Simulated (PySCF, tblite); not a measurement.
**C5H9ClGeO2: geometry, infrared bands and NMR shifts**

Aim: predict the infrared bands and NMR shifts of C5H9ClGeO2 (`C=C(C)CO[C](=O)[GeH2][Cl]`).

The runs use tblite 0.8.0 and PySCF 2.14.0, with density-fitted response routines of our own; the level of theory stands in each step. All values are computed, except where a source is named. Atoms are numbered from 0 throughout.

**1. The starting structure**

18 atoms, charge 0, multiplicity 1; geometry from: force field or distance geometry start.

Bonds of the start (Å): C0–C1 1.35, C1–C2 1.49, C1–C3 1.51, C3–O4 1.43, O4–C5 1.39, C5–O6 1.26, C5–Ge7 1.93, Ge7–Cl8 2.17, C0–H9 1.10, C0–H10 1.08, C2–H11 1.12, C2–H12 1.11, C2–H13 1.12, C3–H14 1.11, C3–H15 1.09, Ge7–H16 1.55, Ge7–H17 1.54.

**2. Relaxing the molecule with GFN2-xTB**

Job settings and geometry (Å):

```
{"job": {"kind": "relax", "xc": "GFN2-xTB", "basis": "xTB"}, "charge": 0, "multiplicity": 1}
C     -1.138300    -1.997500     0.518000
C     -1.251100    -1.025800    -0.416900
C     -2.596300    -0.622600    -0.902800
C     -0.000600    -0.362000    -0.944800
O      0.625800     0.365500     0.116000
C      1.815800     1.067200    -0.077400
O      2.388700     1.104100    -1.203300
Ge     2.583000     2.042100     1.398900
Cl     2.108000     1.016400     3.247300
H     -2.038500    -2.482900     0.916500
H     -0.180000    -2.309400     0.892800
H     -3.226700    -0.259500    -0.055600
H     -3.115900    -1.486600    -1.368100
H     -2.529800     0.194500    -1.659800
H      0.692900    -1.139000    -1.317600
H     -0.246000     0.319500    -1.762100
H      4.116800     2.118400     1.229100
H      1.983400     3.463900     1.424900
```

Launch:

```sh
> OMP_NUM_THREADS=1 python probes_run.py task.json out
```

This one command runs all jobs of the session in turn.

Output:

```text
step      E/eV     max force
  0    -813.74627    4.768
  1    -813.98922    4.217
  2    -814.11667    0.966
  3    -814.13359    0.416
  4    -814.15463    0.647
  5    -814.16744    0.524
  6    -814.18391    0.347
  7    -814.19476    0.273
  8    -814.20193    0.241
  9    -814.20535    0.140
 10    -814.20818    0.125
 11    -814.21086    0.150
 12    -814.21294    0.130
 13    -814.21430    0.086
 14    -814.21557    0.105
 15    -814.21706    0.143
 16    -814.21854    0.122
 17    -814.21967    0.070
 18    -814.22046    0.076
 19    -814.22116    0.104
 20    -814.22185    0.098
 21    -814.22249    0.073
 22    -814.22308    0.082
 23    -814.22372    0.080
 24    -814.22440    0.095
 25    -814.22496    0.071
 26    -814.22535    0.043
 27    -814.22566    0.046
 28    -814.22603    0.063
 29    -814.22652    0.067
 30    -814.22713    0.068
 31    -814.22787    0.089
 32    -814.22880    0.099
 33    -814.23003    0.106
 34    -814.23154    0.112
 35    -814.23301    0.087
 36    -814.23414    0.090
 37    -814.23504    0.091
 38    -814.23585    0.067
 39    -814.23663    0.076
 40    -814.23741    0.093
 41    -814.23818    0.090
 42    -814.23887    0.092
 43    -814.23940    0.071
 44    -814.23981    0.057
 45    -814.24022    0.068
 46    -814.24074    0.082
 47    -814.24139    0.096
 48    -814.24211    0.078
 49    -814.24285    0.096
 50    -814.24352    0.088
 51    -814.24418    0.088
 52    -814.24506    0.090
 53    -814.24588    0.064
 54    -814.24643    0.114
 55    -814.24662    0.104
 56    -814.24701    0.043
 57    -814.24736    0.061
 58    -814.24785    0.068
 59    -814.24832    0.075
 60    -814.24906    0.085
 61    -814.24979    0.096
 62    -814.25085    0.085
 63    -814.25183    0.080
 64    -814.25276    0.079
 65    -814.25360    0.074
 66    -814.25457    0.102
 67    -814.25560    0.157
 68    -814.25564    0.461
 69    -814.25851    0.098
 70    -814.26038    0.084
 71    -814.26471    0.232
 72    -814.26634    0.114
 73    -814.27033    0.148
 74    -814.27375    0.122
 75    -814.27485    0.431
 76    -814.27829    0.135
 77    -814.28064    0.104
 78    -814.28574    0.298
 79    -814.28757    0.162
 80    -814.28972    0.145
 81    -814.29296    0.275
 82    -814.29489    0.180
 83    -814.29784    0.137
 84    -814.30108    0.141
 85    -814.30182    0.100
 86    -814.30296    0.069
 87    -814.30391    0.112
 88    -814.30450    0.070
 89    -814.30527    0.077
 90    -814.30635    0.077
 91    -814.30781    0.088
 92    -814.30941    0.094
 93    -814.31090    0.147
 94    -814.31228    0.132
 95    -814.31430    0.158
 96    -814.31660    0.120
 97    -814.31846    0.129
 98    -814.32084    0.131
 99    -814.32264    0.112
100    -814.32394    0.156
101    -814.32559    0.080
102    -814.32681    0.074
103    -814.32871    0.099
104    -814.33028    0.120
105    -814.33343    0.135
106    -814.33555    0.108
107    -814.33680    0.134
108    -814.33800    0.067
109    -814.33852    0.050
110    -814.33897    0.042
111    -814.33934    0.047
112    -814.33968    0.050
113    -814.33995    0.038
114    -814.34016    0.038
115    -814.34033    0.035
116    -814.34049    0.028
117    -814.34066    0.028
118    -814.34083    0.030
119    -814.34100    0.027
120    -814.34119    0.032
121    -814.34139    0.038
122    -814.34156    0.031
123    -814.34169    0.027
124    -814.34178    0.026
125    -814.34188    0.024
126    -814.34202    0.026
127    -814.34215    0.032
128    -814.34234    0.039
129    -814.34255    0.040
130    -814.34277    0.034
131    -814.34295    0.038
132    -814.34313    0.037
133    -814.34335    0.043
134    -814.34364    0.056
135    -814.34391    0.053
136    -814.34407    0.037
137    -814.34417    0.041
138    -814.34427    0.033
139    -814.34445    0.025
140    -814.34458    0.026
141    -814.34479    0.033
142    -814.34502    0.036
143    -814.34538    0.044
144    -814.34589    0.054
145    -814.34662    0.072
146    -814.34748    0.072
147    -814.34825    0.060
148    -814.34878    0.043
149    -814.34910    0.035
150    -814.34925    0.044
151    -814.34949    0.035
152    -814.34971    0.028
153    -814.35024    0.041
154    -814.35048    0.043
155    -814.35089    0.036
156    -814.35125    0.028
157    -814.35144    0.052
158    -814.35171    0.049
159    -814.35192    0.023
160    -814.35209    0.019
161    -814.35222    0.021
162    -814.35238    0.026
163    -814.35254    0.023
164    -814.35268    0.029
165    -814.35280    0.035
166    -814.35291    0.038
167    -814.35306    0.037
168    -814.35325    0.035
169    -814.35346    0.032
170    -814.35367    0.043
171    -814.35386    0.057
172    -814.35403    0.065
173    -814.35422    0.067
174    -814.35449    0.067
175    -814.35487    0.063
176    -814.35542    0.078
177    -814.35612    0.081
178    -814.35705    0.074
179    -814.35806    0.084
180    -814.35709    0.297
181    -814.36035    0.143
182    -814.36124    0.162
183    -814.36181    0.088
184    -814.36440    0.079
185    -814.36264    0.286
186    -814.36624    0.075
187    -814.36726    0.068
188    -814.36806    0.399
189    -814.36985    0.052
190    -814.37071    0.107
191    -814.37014    0.404
192    -814.37200    0.105
193    -814.37252    0.070
194    -814.37256    0.321
195    -814.37373    0.040
196    -814.37407    0.037
197    -814.37395    0.246
198    -814.37470    0.033
199    -814.37483    0.033
200    -814.37504    0.070
201    -814.37514    0.032
202    -814.37520    0.023
203    -814.37524    0.017
204    -814.37527    0.012
205    -814.37533    0.015
206    -814.37538    0.018
207    -814.37545    0.021
208    -814.37553    0.020
209    -814.37563    0.024
210    -814.37573    0.024
211    -814.37583    0.024
212    -814.37595    0.025
213    -814.37609    0.026
214    -814.37629    0.035
215    -814.37663    0.040
216    -814.37715    0.044
217    -814.37786    0.051
218    -814.37852    0.082
219    -814.37939    0.091
220    -814.38013    0.084
221    -814.38108    0.121
222    -814.38182    0.065
223    -814.38255    0.068
224    -814.38320    0.075
225    -814.38388    0.062
226    -814.38442    0.107
227    -814.38513    0.083
228    -814.38584    0.051
229    -814.38637    0.049
230    -814.38684    0.039
231    -814.38719    0.048
232    -814.38747    0.028
233    -814.38764    0.059
234    -814.38778    0.035
235    -814.38794    0.030
236    -814.38808    0.046
237    -814.38823    0.044
238    -814.38838    0.033
239    -814.38855    0.040
240    -814.38870    0.042
241    -814.38887    0.033
242    -814.38895    0.040
243    -814.38903    0.018
244    -814.38907    0.016
245    -814.38912    0.020
246    -814.38916    0.017
247    -814.38921    0.014
248    -814.38926    0.014
249    -814.38930    0.012
250    -814.38933    0.020
251    -814.38936    0.012
252    -814.38938    0.017
253    -814.38940    0.014
254    -814.38944    0.017
255    -814.38948    0.014
256    -814.38952    0.015
257    -814.38955    0.014
258    -814.38957    0.014
259    -814.38959    0.018
260    -814.38960    0.012
261    -814.38962    0.009
```

Along the way: (not every step is listed)

| step | energy from step 0 (eV) | largest force (eV/Å) |
| --- | --- | --- |
| 0 | 0.0000 | 4.7677 |
| 1 | -0.2430 | 4.2168 |
| 2 | -0.3704 | 0.9659 |
| 3 | -0.3873 | 0.4156 |
| 4 | -0.4084 | 0.6470 |
| 5 | -0.4212 | 0.5239 |
| 6 | -0.4376 | 0.3470 |
| 7 | -0.4485 | 0.2732 |
| 8 | -0.4557 | 0.2414 |
| 32 | -0.4825 | 0.0989 |
| 56 | -0.5007 | 0.0431 |
| 80 | -0.5435 | 0.1447 |
| 104 | -0.5840 | 0.1199 |
| 128 | -0.5961 | 0.0388 |
| 152 | -0.6034 | 0.0277 |
| 176 | -0.6091 | 0.0784 |
| 200 | -0.6288 | 0.0704 |
| 224 | -0.6369 | 0.0754 |
| 248 | -0.6430 | 0.0136 |
| 256 | -0.6432 | 0.0154 |
| 257 | -0.6433 | 0.0136 |
| 258 | -0.6433 | 0.0136 |
| 259 | -0.6433 | 0.0181 |
| 260 | -0.6433 | 0.0121 |
| 261 | -0.6434 | 0.0092 |

Distances of close pairs at the start and the end, largest changes first:

```
   bond  before (Å)  after (Å)  change (Å)
 C5–Ge7       1.928      2.009      +0.081
  O4–C5       1.395      1.321      -0.074
  C5–O6       1.264      1.197      -0.067
Ge7–Cl8       2.167      2.102      -0.064
Ge7–H16       1.545      1.513      -0.032
 C2–H11       1.117      1.086      -0.031
  C0–C1       1.353      1.322      -0.031
Ge7–H17       1.543      1.516      -0.027
```

The end geometry stands in the next job.

**3. Infrared spectrum with GFN2-xTB**

Job settings and geometry (Å):

```
{"job": {"kind": "ir", "xc": "GFN2-xTB", "basis": "xTB"}, "charge": 0, "multiplicity": 1}
C     -0.805540    -2.323085    -0.185296
C     -1.000277    -1.053448    -0.500104
C     -2.164420    -0.244287    -0.020831
C     -0.017269    -0.297718    -1.356090
O      0.611155     0.752919    -0.593544
C      1.627783     0.438641     0.188486
O      2.144011    -0.636533     0.289850
Ge     2.100705     2.116662     1.186586
Cl     0.464602     2.554210     2.431874
H     -1.499327    -2.860884     0.437936
H      0.053535    -2.871197    -0.531344
H     -2.802981    -0.830472     0.633471
H     -2.752697     0.105543    -0.868690
H     -1.811299     0.632619     0.521544
H      0.758807    -0.964087    -1.742218
H     -0.521786     0.217753    -2.176859
H      3.329063     1.963252     2.056573
H      2.277174     3.306430     0.263712
```

Output:

```text
mode    cm-1     km/mol
  1      16.4      0.40
  2      28.8      1.43
  3      36.9      0.53
  4      53.0      0.84
  5     101.1      2.76
  6     137.1      1.71
  7     139.2      0.29
  8     234.5      8.07
  9     286.7     11.01
 10     312.9      7.52
 11     376.6     48.40
 12     387.5      8.70
 13     411.2     23.74
 14     424.2     20.02
 15     523.3     10.31
 16     573.6     25.62
 17     604.1     48.45
 18     651.1    314.52
 19     707.9      3.45
 20     760.3     61.36
 21     786.4    214.81
 22     864.8      5.93
 23     906.7     21.71
 24     935.4     14.60
 25     950.6      4.40
 26     991.2     14.56
 27    1043.4      5.34
 28    1058.9     10.65
 29    1104.8    165.40
 30    1210.4     20.48
 31    1268.7     14.60
 32    1293.5      7.14
 33    1397.1      6.54
 34    1412.2      5.84
 35    1429.1      0.52
 36    1472.2      4.38
 37    1478.7      4.86
 38    1731.6     11.10
 39    1769.0    329.74
 40    1846.9    181.87
 41    1923.6    490.51
 42    2963.5     18.20
 43    2970.0     12.20
 44    3002.9     20.33
 45    3016.5     18.79
 46    3057.6     20.43
 47    3110.5     10.50
 48    3137.8     27.66
```

The strongest bands and the atoms that carry them (share of the mass-weighted mode):

```
cm⁻¹  km/mol                        atoms
 604    48.5           H16 62 %, H17 13 %
 651   314.5  H17 50 %, H16 27 %, C5 14 %
 760    61.4    O4 23 %, C5 22 %, O6 20 %
 786   214.8           H16 44 %, H17 41 %
1105   165.4   C5 43 %, O4 32 %, H15 12 %
1769   329.7             C5 58 %, O6 36 %
1847   181.9           H17 67 %, H16 29 %
1924   490.5           H16 66 %, H17 31 %
```

**4. Shielding tensors: PBE0/pcSseg-1**

The job, as its differences from that of step 3:

```diff
@@ -1,2 +1,2 @@
-{"job": {"kind": "ir", "xc": "GFN2-xTB", "basis": "xTB"}, "charge": 0, "multiplicity": 1}
+{"job": {"kind": "nmr", "xc": "PBE0", "basis": "pcSseg-1"}, "charge": 0, "multiplicity": 1}
 C     -0.805540    -2.323085    -0.185296
```

Method: GIAO PBE0/pcSseg-1 NMR shielding, non-relativistic, gas phase.

Output:

```text
coarse grid: 72240 points
cycle   1  E = -2882.3242836662  dE =  6.229e-01  |g| = 1.252e+00  |ddm| = 3.965e+00
cycle   2  E = -2881.8365222004  dE =  4.878e-01  |g| = 2.009e+00  |ddm| = 2.005e+00
cycle   3  E = -2882.4921200275  dE = -6.556e-01  |g| = 4.820e-01  |ddm| = 1.567e+00
cycle   4  E = -2882.5315800125  dE = -3.946e-02  |g| = 1.382e-01  |ddm| = 3.539e-01
cycle   5  E = -2882.5343478000  dE = -2.768e-03  |g| = 4.957e-02  |ddm| = 1.018e-01
cycle   6  E = -2882.5347611159  dE = -4.133e-04  |g| = 1.034e-02  |ddm| = 3.434e-02
cycle   7  E = -2882.5347802936  dE = -1.918e-05  |g| = 3.041e-03  |ddm| = 1.052e-02
cycle   8  E = -2882.5347822432  dE = -1.950e-06  |g| = 1.138e-03  |ddm| = 3.046e-03
final grid: 151592 points
cycle   9  E = -2882.5347951492  dE =  5.789e-07  |g| = 1.996e-03  |ddm| = 2.962e-03
cycle  10  E = -2882.5347927467  dE =  2.403e-06  |g| = 3.769e-03  |ddm| = 4.307e-03
cycle  11  E = -2882.5347960754  dE = -3.329e-06  |g| = 3.877e-04  |ddm| = 2.858e-03
cycle  12  E = -2882.5347961034  dE = -2.802e-08  |g| = 4.761e-05  |ddm| = 2.605e-04
cycle  13  E = -2882.5347961039  dE = -4.575e-10  |g| = 9.033e-06  |ddm| = 3.940e-05
converged SCF energy = -2882.5347961039

GIAO shielding tensors (ppm)
atom      isotropic    diamagn.    paramagn.     s11        s22        s33       span
  0 C       59.934     253.238    -193.305    -45.548     79.126    146.224    191.773
  1 C       39.147     264.095    -224.948    -79.972     37.600    159.812    239.784
  2 C      163.720     247.316     -83.596    147.828    157.023    186.308     38.479
  3 C      115.073     247.403    -132.330     82.611    120.721    141.887     59.276
  4 O       96.216     404.761    -308.545    -77.462    157.492    208.618    286.080
  5 C        7.690     252.331    -244.641    -89.832     48.078     64.825    154.657
  6 O     -158.520     405.192    -563.711   -489.689   -248.782    262.911    752.601
  7 Ge    1421.705    2751.657   -1329.952   1330.960   1412.500   1521.654    190.693
  8 Cl    1040.760    1148.744    -107.983    981.194   1031.463   1109.624    128.430
  9 H       26.168      31.249      -5.081     22.995     25.317     30.191      7.196
 10 H       26.162      32.345      -6.183     22.415     25.403     30.667      8.252
 11 H       29.868      30.575      -0.707     26.294     28.142     35.168      8.874
 12 H       29.939      29.173       0.766     26.593     27.436     35.790      9.197
 13 H       29.231      31.878      -2.647     23.672     29.276     34.746     11.074
 14 H       26.268      32.896      -6.627     23.197     25.844     29.765      6.568
 15 H       27.647      31.165      -3.518     24.020     26.882     32.039      8.019
 16 H       26.473      26.045       0.428     19.683     21.503     38.233     18.550
 17 H       26.226      26.553      -0.327     20.301     20.989     37.387     17.086
```

Wall time 52 s (1 thread of Intel Xeon Platinum 8488C, shared host); peak memory 1.1 GiB.

Shifts follow as δ = σ(reference) − σ, with reference shieldings (ppm) from runs at the same level and on the same kind of geometry: 1H TMS 31.72, 13C TMS 186.9, 17O H2O 336.1, 73Ge GeMe4 1331, 35Cl HCl 950. The references are single molecules in the gas phase, so shifts against H2O, NH3, PH3, H3PO4 or CFCl3 are not on the usual liquid scales and can be off by tens of ppm. Atoms listed in one row are averaged.

```csv
atoms,environment,σ (ppm),δ (ppm)
C5,carbonyl carbon,7.7,179.2
C1,fully substituted alkene carbon,39.1,147.8
C0,terminal =CH2 carbon,59.9,127.0
C3,allylic sp3 CH2 bonded to O,115.1,71.9
C2,allylic methyl carbon,163.7,23.2
H10,hydrogen on a terminal =CH2 carbon,26.16,5.56
H9,hydrogen on a terminal =CH2 carbon,26.17,5.55
"H16, H17","hydrogen on a germanium bonded to C, Cl",26.35,5.37
"H14, H15",hydrogen on an allylic sp3 CH2 bonded to O,26.96,4.76
"H11, H12, H13",hydrogen on an allylic methyl carbon,29.68,2.04
O6,ester carbonyl oxygen,-158.5,494.6
O4,ester alkoxy oxygen,96.2,239.9
Ge7,"germanium bonded to C, Cl, 2 H",1422,-91
Cl8,chlorine bonded to Ge,1041,-91
```

Charges from the same density, by scheme (e):

| atoms | Mulliken | IAO | Hirshfeld | ESP fit |
| --- | --- | --- | --- | --- |
| C0 | -0.02 | -0.31 | -0.10 | -0.55 |
| C1 | -0.52 | 0.01 | 0.00 | 0.30 |
| C2 | -0.14 | -0.43 | -0.12 | -0.45 |
| C3 | 0.15 | -0.08 | 0.01 | -0.36 |
| O4 | -0.47 | -0.33 | -0.09 | -0.29 |
| C5 | 0.24 | 0.31 | 0.13 | 0.67 |
| O6 | -0.38 | -0.43 | -0.24 | -0.49 |
| Ge7 | 0.57 | 0.65 | 0.35 | 0.09 |
| Cl8 | -0.33 | -0.31 | -0.15 | -0.17 |

Mayer bond orders: C0–C1 1.97, C1–C2 1.04, C1–C3 1.05, C3–O4 0.81, O4–C5 1.07, C5–O6 1.91, C5–Ge7 0.75, Ge7–Cl8 0.96.

**5. Results**

| quantity | value |
| --- | --- |
| strongest single infrared mode (GFN2-xTB) | 1924 cm⁻¹, 491 km/mol |
| zero-point energy (GFN2-xTB) | 78.5 kcal/mol |
| 13C shifts against TMS (PBE0/pcSseg-1) | 179.2, 147.8, 127.0, 71.9, 23.2 ppm |
| 1H shifts against TMS (PBE0/pcSseg-1, means over atoms taken as alike) | 5.56, 5.55, 5.37, 4.76, 2.04 ppm |
| 17O shifts against H2O (PBE0/pcSseg-1) | 494.6, 239.9 ppm |
| 73Ge shifts against GeMe4 (PBE0/pcSseg-1) | -91 ppm |
| 35Cl shifts against HCl (PBE0/pcSseg-1) | -91 ppm |

**Reading.** The optimisation took 261 steps and gained 0.643 eV; among the close pairs (by a distance rule), C5–Ge7 changed most, from 1.928 to 2.009 Å. No mode is imaginary among the 48: a minimum at this level. The strongest single mode, at 1924 cm⁻¹, moves mainly H16. GFN2-xTB is a fitted tight-binding method: band positions and strengths are rough. Its intensities can rank the bands wrongly. At PBE0/pcSseg-1: The largest span, 753 ppm, is at O6, where the paramagnetic term is -564 ppm. Spin-orbit coupling is left out, which matters for shieldings and couplings at and beside the heavy atoms.
